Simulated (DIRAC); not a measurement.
**HF/aug-cc-pVDZ (ECP-SF, core potential, basis special Hg:aug-cc-pVDZ-PP) run of HHg+**

We compute a single-point energy of HHg+. 

The calculation is run with DIRAC 26.1 (patched).

### 1 Starting point

HHg+ has 2 atoms, charge +1, and is taken as a singlet. Geometry: optimised at B3LYP/ECP-SO.

Bond lengths: Hg1–H2 1.607 Å.

### 2 The energy at HF/aug-cc-pVDZ (ECP-SF, core potential, basis special Hg:aug-cc-pVDZ-PP)

mol.mol reads:

```
DIRAC
HHg
aug-cc-pVDZ
C   2  1           
       80.    1
Hg        0.00000000      0.00000000      0.00000000
LARGE BASIS aug-cc-pVDZ-PP
ECPLIB ECPDS60MDFSF
        1.    1
H         0.00000000      0.00000000      3.03670331
LARGE BASIS aug-cc-pVDZ
FINISH
```

run.inp reads:

```
**DIRAC
.TITLE
 HHg ECP-SF HF
.WAVE FUNCTION
.PROPERTIES
**HAMILTONIAN
.ECP
**WAVE FUNCTION
.SCF
**PROPERTIES
.DIPOLE
*END OF INPUT
```

The run is started by

```
$ pam --inp=run.inp --mol=mol.mol --noarch --mw=122 --aw=276
```

Standard output:

```text
**************************************************************************
    *****************************  HHg ECP-SF HF *****************************
    **************************************************************************

 Jobs in this run:
   * Wave function
   * Properties

    **************************************************************************
    ************************** General DIRAC set-up **************************
    **************************************************************************

   CODATA Recommended Values of the Fundamental Physical Constants: 2022
 * The speed of light :        137.035999177
 * Running in two-component mode
 * Direct evaluation of the following two-electron integrals:
   - LL-integrals
 * Spherical transformation embedded in MO-transformation
   for large components
 * Transformation to scalar RKB basis embedded in
   MO-transformation for small components
 * Thresholds for linear dependence:
   Large components:   1.00D-06
   Small components:   1.00D-08
 * General print level   :   0

    *************************************************************************
    ****************** Output from HERMIT input processing ******************
    *************************************************************************

   ***************************************************************************
   ****************** Output from MOLECULE input processing ******************
   ***************************************************************************

  Title Cards
  -----------

  HHg
  aug-cc-pVDZ
  * This atomic center has RECP with  60 core electrons.
    The charge value is changed as  20.000

                     SYMADD: Detection of molecular symmetry
                     ---------------------------------------

 Symmetry test threshold:  5.00E-06

    The molecule has been centered at center of mass.

 Symmetry point group found: C(oo,v)

 The following symmetry elements were found: X  Y

 The molecule is linear.

  Symmetry Operations
  -------------------

  Symmetry operations: 2

                          SYMGRP:Point group information
                          ------------------------------

Full group is:  C(oo,v)
Represented as: C2v

   * The point group was generated by:

      Reflection in the yz-plane
      Reflection in the xz-plane

   * Group multiplication table

        |  E   C2z  Oxz  Oyz
   -----+--------------------
     E  |  E   C2z  Oxz  Oyz
    C2z | C2z   E   Oyz  Oxz
    Oxz | Oxz  Oyz   E   C2z
    Oyz | Oyz  Oxz  C2z   E

   * Character table

        |  E   C2z  Oxz  Oyz
   -----+--------------------
    A1  |   1    1    1    1
    B1  |   1   -1    1   -1
    B2  |   1   -1   -1    1
    A2  |   1    1   -1   -1

   * Direct product table

        | A1   B1   B2   A2
   -----+--------------------
    A1  | A1   B1   B2   A2
    B1  | B1   A1   A2   B2
    B2  | B2   A2   A1   B1
    A2  | A2   B2   B1   A1

                            **************************
                            *** Output from DBLGRP ***
                            **************************

   * One fermion irrep:   E1
   * Real group. NZ = 1
   * Direct product decomposition:
          E1  x E1  : A1  + A2  + B1  + B2

                                 Spinor structure
                                 ----------------

   * Fermion irrep no.: 1
      La  |  A1 (1)  A2 (2)  |
      Sa  |  A2 (1)  A1 (2)  |
      Lb  |  B1 (3)  B2 (4)  |
      Sb  |  B2 (3)  B1 (4)  |

                              Quaternion symmetries
                              ---------------------

    Rep  T(+)
    -----------------------------
    A1   1
    B1   j
    B2   k
    A2   i

  Nuclear repulsion energy                       :      6.586089570930 Hartree

  Nuclear contribution to electric dipole moment :    0.000000000000    0.000000000000    2.720069803761 a.u.;  origin (0,0,0)

  Atoms and basis sets
  --------------------

  Number of atom types :    2
  Total number of atoms:    2

  label    atoms   charge   prim    cont     basis
  ----------------------------------------------------------------------
  Hg          1      80      95      64      L  - [9s8p7d2f|5s5p4d2f]
                              0       0      S  - No small component basis functions attached
  H           1       1      11       9      L  - [5s2p|3s2p]
                              0       0      S  - No small component basis functions attached
  ----------------------------------------------------------------------
                            106      73      L  - large components
  ----------------------------------------------------------------------
  total:      2      81     106      73

  Cartesian basis used.
  Threshold for integrals (to be written to file):  1.00D-15

  Cartesian Coordinates (bohr)
  ----------------------------

  Total number of coordinates:  6

   1   Hg       x      0.0000000000
   2            y      0.0000000000
   3            z     -0.0150777860

   4   H        x      0.0000000000
   5            y      0.0000000000
   6            z      3.0216255240

  Cartesian coordinates in XYZ format (Angstrom)
  ----------------------------------------------

    2

Hg     0.0000000000   0.0000000000  -0.0079788207
H      0.0000000000   0.0000000000   1.5989753661

  Symmetry Coordinates
  --------------------

  Number of coordinates in each symmetry:     2    2    2    0

  Symmetry  A1 ( 1)

    1   Hg    z    3
    2   H     z    6

  Symmetry  B1 ( 2)

    3   Hg    x    1
    4   H     x    4

  Symmetry  B2 ( 3)

    5   Hg    y    2
    6   H     y    5

   Interatomic separations (in Angstroms):
   ---------------------------------------

            Hg          H

   Hg      0.000000
   H       1.606954    0.000000

  Bond distances (angstroms):
  ---------------------------

                  atom 1     atom 2                           distance
                  ------     ------                           --------
  bond distance:    H          Hg                             1.606954

   Nuclear repulsion energy                          :    6.586089570930 Hartree

                       * Total mass:   202.978442 amu
                       * Natural abundance:  29.856 %

* Center-of-mass coordinates (a.u.):       0.000000000000000   0.000000000000000  -0.000000000000000
* Center-of-mass coordinates (A)   :       0.000000000000000   0.000000000000000  -0.000000000000000

  Symmetry Orbitals
  -----------------

  Number of orbitals in each symmetry:           33    17    17     6
  Number of large orbitals in each symmetry:     33    17    17     6
  Number of small orbitals in each symmetry:      0     0     0     0

   ***************************************************************************
   *************************** Hamiltonian defined ***************************
   ***************************************************************************

 One-electron operator origins:
 - General operator origin (a.u.)       :   0.000000000000000   0.000000000000000   0.000000000000000
 - Magnetic gauge origin (a.u.)         :   0.000000000000000   0.000000000000000   0.000000000000000
 - Dipole (and multipole) origin (a.u.) :   0.000000000000000   0.000000000000000   0.000000000000000
 * Print level:    0
 * Employing effective-core-potentials (ECP)
 * Default integral flags passed to all modules
   - LL-integrals:     1
   - LS-integrals:     0
   - SS-integrals:     0
   - GT-integrals:     0

    **************************************************************************
    ************************** Wave function module **************************
    **************************************************************************

 Wave function types requested (in input order):
     HF

 Wave function jobs in execution order (expanded):
 * Hartree-Fock calculation

 * Initial Automatic occupation based on:
   Total charge of atoms =  21
   Charge of molecule    =   1
   i.e. no. of electrons =  20
===========================================================================
 *SCF: Set-up for Hartree-Fock calculation:
===========================================================================
 * Number of fermion irreps: 1
 * Closed shell SCF calculation with    20 electrons in   10 orbitals.
 * Charge of molecule : 1
 * Sum of atomic potentials used for start guess
 * General print level   :   0

 ***** INITIAL TRIAL SCF FUNCTION *****
 * Trial vectors read from CHECKPOINT
 * Scaling of active-active block correction to open shell Fock operator    0.500000
   to improve convergence (default value).

 ***** SCF CONVERGENCE CRITERIA *****
 * Convergence on norm of error vector (gradient).
   Desired convergence:1.000D-07
   Allowed convergence:1.000D-06

 ***** CONVERGENCE CONTROL *****
 * Fock matrix constructed using differential density matrix
    with optimal parameter.
 * DIIS (in MO basis)
 * DIIS will be activated when convergence reaches : 1.00D+20
   - Maximum size of B-matrix:   10
 * Damping of Fock matrix when DIIS is not activated.
   Weight of old matrix    : 0.250
 * Maximum number of SCF iterations  :   50
 * No quadratic convergent Hartree-Fock
 * Contributions from 2-electron integrals to Fock matrix:
   LL-integrals.
    ---> this is default setting from Hamiltonian input
 ***** OUTPUT CONTROL *****
 * Only electron eigenvalues written out.

   ***************************************************************************
   ***************************** Property module *****************************
   ***************************************************************************

 * Print level:   0
 * Input label: **PROPE
 * Properties calculated for the following wave functions:
     1: DHF
 These initial settings of center and origins might be changed later:
 * Operator center (a.u.):      0.0000000000      0.0000000000      0.0000000000
 * Gauge origin    (a.u.):      0.0000000000      0.0000000000      0.0000000000
 * Dipole origin   (a.u.):      0.0000000000      0.0000000000      0.0000000000
===========================================================================
 Dipole moment
===========================================================================

 ********************************************************************************
 *************************** Input consistency checks ***************************
 ********************************************************************************

 NB: Properties & TWOCOMP require non-relativistic form of operators !

    *************************************************************************
    ************************ End of input processing ************************
    *************************************************************************

                      Nuclear contribution to dipole moments
                      --------------------------------------

                               au             Debye

                    z      2.72006980      6.91372783

                        1 a.u. =   2.54174647 Debye

                       Generating Lowdin canonical matrix:
                       -----------------------------------

   L   A1    * Deleted:          6(Proj:          6, Lindep:          0) Smin: 0.14E-02
   L   B1    * Deleted:          2(Proj:          2, Lindep:          0) Smin: 0.68E-02
   L   B2    * Deleted:          2(Proj:          2, Lindep:          0) Smin: 0.68E-02
   L   A2    * Deleted:          0(Proj:          0, Lindep:          0) Smin: 0.82E-01

                                Output from LINSYM
                                ------------------

 Parity   MJ  Functions(total) Functions(LC) Functions(SC)
     1    1/2         34           34            0
     1   -3/2         19           19            0
     1    5/2          8            8            0
     1   -7/2          2            2            0

      **********************************************************************
      ************************* Orbital dimensions *************************
      **********************************************************************

No. of positive energy orbitals (NESH):    63
No. of negative energy orbitals (NPSH):     0
Total no. of orbitals           (NORB):    63

   ****************************************************************************
   ************************* Hartree-Fock calculation *************************
   ****************************************************************************

*** INFO *** No trial vectors found.
 Using sum of fitted atomic potentials as start potential.

########## START ITERATION NO.   1 ##########

E_HOMO...E_LUMO, symmetry 1:                                 10  -0.01141   11  -0.01141

=> Calculating sum of orbital energies
It.    1    -2.140015216065      0.00D+00  0.00D+00  0.00D+00               0.02633400s   Atom. scrpot

########## START ITERATION NO.   2 ##########

* GETGAB: label "GABAO1XX" not found; calling GABGEN.
SCR        scr.thr.    Step1    Step2  Coulomb  Exchange    CPU-time
SOfock:LL  1.00D-12    0.00%    0.00%    0.00%    0.00%   0.05067699s
E_HOMO...E_LUMO, symmetry 1:                                 10  -3.81263   11  -2.81075

########## END ITERATION NO.   2 ##########

It.    2    -115.4692957181      1.13D+02 -6.82D+00  1.34D+01               0.07000000s   LL

[cycles listed below]

                                   SCF - CYCLE
                                   -----------

* Convergence on norm of error vector (gradient).
  Desired convergence:1.000D-07
  Allowed convergence:1.000D-06

* ERGVAL - convergence in total energy
* FCKVAL - convergence in maximum change in total Fock matrix
* EVCVAL - convergence in error vector (gradient)
--------------------------------------------------------------------------------------------------------------------------------
           Energy               ERGVAL    FCKVAL    EVCVAL      Conv.acc    CPU          Integrals
--------------------------------------------------------------------------------------------------------------------------------
It.    1    -2.140015216065      0.00D+00  0.00D+00  0.00D+00               0.02633400s   Atom. scrpot
It.    2    -115.4692957181      1.13D+02 -6.82D+00  1.34D+01               0.07000000s   LL
It.    3    -144.0526233358      2.86D+01  5.84D+00  6.70D+00   DIIS   2    0.05100000s   LL
It.    4    -152.6392205345      8.59D+00 -1.15D+00  7.92D-01   DIIS   3    0.05100000s   LL
It.    5    -152.7458941279      1.07D-01 -1.61D-01  4.16D-01   DIIS   4    0.05200000s   LL
It.    6    -152.7681517669      2.23D-02  4.41D-02  1.48D-01   DIIS   5    0.05000000s   LL
It.    7    -152.7720984122      3.95D-03  1.36D-02  4.35D-02   DIIS   6    0.05000000s   LL
It.    8    -152.7729571162      8.59D-04  7.97D-03  1.09D-02   DIIS   7    0.05100000s   LL
It.    9    -152.7730414149      8.43D-05 -1.96D-03  2.02D-03   DIIS   8    0.05100000s   LL
It.   10    -152.7730465237      5.11D-06  2.79D-04  6.07D-04   DIIS   9    0.05000000s   LL
It.   11    -152.7730468537      3.30D-07  8.07D-05  1.18D-04   DIIS   9    0.05000000s   LL
It.   12    -152.7730468609      7.18D-09 -8.72D-06  1.17D-05   DIIS   9    0.05100000s   LL
It.   13    -152.7730468610      7.78D-11  8.95D-07  1.25D-06   DIIS   9    0.05000000s   LL
It.   14    -152.7730468610      1.31D-12  1.06D-07  1.83D-07   DIIS   9    0.04800000s   LL
It.   15    -152.7730468610      1.08D-12 -1.41D-08  2.79D-08   DIIS   9    0.05000000s   LL
--------------------------------------------------------------------------------------------------------------------------------
* Convergence after   15 iterations.
      No 2-ints    :    0.02600000s
      LL           :    0.05178571s

                                   TOTAL ENERGY
                                   ------------

   Charge of molecule : 1

   Electronic energy                        :    -159.35913643191827

   Other contributions to the total energy
   Nuclear repulsion energy                 :       6.58608957093013

   Sum of all contributions to the energy
   Total energy                             :    -152.77304686098813

                                   Eigenvalues
                                   -----------

* Block   1 in E1 :  Omega =  1/2
  * Closed shell, f = 1.0000
 -5.40034979124723  ( 2)    -3.37463618047498  ( 2)    -3.36568781381549  ( 2)    -0.96925209869622  ( 2)    -0.93640909959214  ( 2)
 -0.69579679134381  ( 2)
  * Virtual eigenvalues, f = 0.0000
 -0.25228662779703  ( 2)    -0.14935749041300  ( 2)    -0.08835214827793  ( 2)    -0.07174852282737  ( 2)    -0.05300960071849  ( 2)
 -0.03646027425740  ( 2)    -0.00273025208262  ( 2)     0.00917343054451  ( 2)     0.08903303610375  ( 2)     0.12517580132475  ( 2)
  0.16016124885116  ( 2)     0.23848930216353  ( 2)     0.25241551360465  ( 2)     0.39323614664995  ( 2)     0.40937443162955  ( 2)
  0.71035228169864  ( 2)     1.01736744422594  ( 2)     1.14787799906092  ( 2)     1.24568832723523  ( 2)     1.30806392698599  ( 2)
  1.62263557464527  ( 2)     1.71646532306152  ( 2)     1.91456481689116  ( 2)     2.25619379968587  ( 2)     2.82700159995947  ( 2)
  2.97007512405295  ( 2)     3.06131365591026  ( 2)    32.32832617724553  ( 2)

* Block   2 in E1 :  Omega =  3/2
  * Closed shell, f = 1.0000
 -3.36568781345198  ( 2)    -0.93640909978093  ( 2)    -0.92717849800888  ( 2)
  * Virtual eigenvalues, f = 0.0000
 -0.14935749048421  ( 2)    -0.05300960073317  ( 2)    -0.00273025209020  ( 2)     0.00505106515740  ( 2)     0.12517580129615  ( 2)
  0.25241551363158  ( 2)     0.40936197719136  ( 2)     0.40937443158224  ( 2)     0.98180807274290  ( 2)     1.01736744424831  ( 2)
  1.24568832724784  ( 2)     1.71646532305541  ( 2)     2.23099324911263  ( 2)     2.25619379965400  ( 2)     2.86741414638952  ( 2)
  2.97007512404049  ( 2)

* Block   3 in E1 :  Omega =  5/2
  * Closed shell, f = 1.0000
 -0.92717849736625  ( 2)
  * Virtual eigenvalues, f = 0.0000
  0.00505106517968  ( 2)     0.40936197730691  ( 2)     0.98180807268585  ( 2)     0.99197172445022  ( 2)     2.23099324938605  ( 2)
  2.86741414645456  ( 2)     2.87578400637507  ( 2)

* Block   4 in E1 :  Omega =  7/2
  * Virtual eigenvalues, f = 0.0000
  0.99197172422528  ( 2)     2.87578400673487  ( 2)

* Occupation in fermion symmetry E1
  * Inactive orbitals
      1/2  1/2  1/2  3/2  1/2  3/2  1/2  3/2  5/2  1/2
  * Virtual orbitals
      1/2  3/2  1/2  1/2  1/2  3/2  1/2  1/2  3/2  1/2  3/2  5/2  1/2  1/2  3/2  1/2  1/2  1/2
      1/2  3/2  1/2  3/2  5/2  3/2  1/2  1/2  5/2  3/2  7/2  5/2  1/2  3/2  1/2  1/2  3/2  1/2
      1/2  3/2  1/2  1/2  3/2  5/2  3/2  1/2  1/2  3/2  5/2  5/2  7/2  3/2  1/2  1/2  1/2

* Occupation of subblocks
                       E1 :   1/2  3/2  5/2  7/2
  closed shells (f=1.0000):    6    3    1    0
 virtual shells (f=0.0000):   28   16    7    2
tot.num. of pos.erg shells:   34   19    8    2

* HOMO - LUMO gap:

    E(LUMO) :    -0.25228663 au (symmetry E1 )
  - E(HOMO) :    -0.69579679 au (symmetry E1 )
  ------------------------------------------
    gap     :     0.44351016 au

       *******************************************************************
       ************************* Property module *************************
       *******************************************************************

             *******************************************************
             ********** Properties for DHF  wave function **********
             *******************************************************

    **************************************************************************
    *************************** Expectation values ***************************
    **************************************************************************

    Dipole length: X :     0.00000000E+00 a.u.      s0 = T   t0 = F
    Dipole length: Y :     0.00000000E+00 a.u.      s0 = T   t0 = F
    Dipole length: Z :    -3.266285838262 a.u.      s0 = F   t0 = F
    ---------------------------------------------------------------------------
    s0 = T : Expectation value zero by point group symmetry.
    t0 = T : Expectation value zero by time reversal symmetry.
----------------------------------------------------------------------------
* Dipole moment:

          Electronic               Nuclear                  Total
          contribution             contribution             contribution
----------------------------------------------------------------------------
x         0.00000000 Debye         0.00000000 Debye         0.00000000 Debye
y         0.00000000 Debye         0.00000000 Debye         0.00000000 Debye
z        -8.30207050 Debye         6.91372783 Debye        -1.38834268 Debye
----------------------------------------------------------------------------
x         0.00000000 a.u.          0.00000000 a.u.          0.00000000 a.u.
y         0.00000000 a.u.          0.00000000 a.u.          0.00000000 a.u.
z        -3.26628584 a.u.          2.72006980 a.u.         -0.54621603 a.u.
----------------------------------------------------------------------------

 1 a.u. =   2.54174647 Debye

 * Closing HDF5 checkpoint file
    - Checkpoint file contains all required data, can be used for restarts
    - Checkpoint file closed

*****************************************************
********** E N D   of   D I R A C  output  **********
*****************************************************

>>>> Total WALL time used in DIRAC: 0s
```

It took 0.89 s on 1 thread of Arm Neoverse V2, shared host; peak memory 0.072 GiB.

### 3 What came out

At HF/aug-cc-pVDZ (ECP-SF, core potential, basis special Hg:aug-cc-pVDZ-PP):

| quantity | value |
| --- | --- |
| total energy | -152.77305 Eh |
| HOMO energy | -18.93 eV |
| LUMO energy | -6.87 eV |
| HOMO–LUMO gap | 12.07 eV |
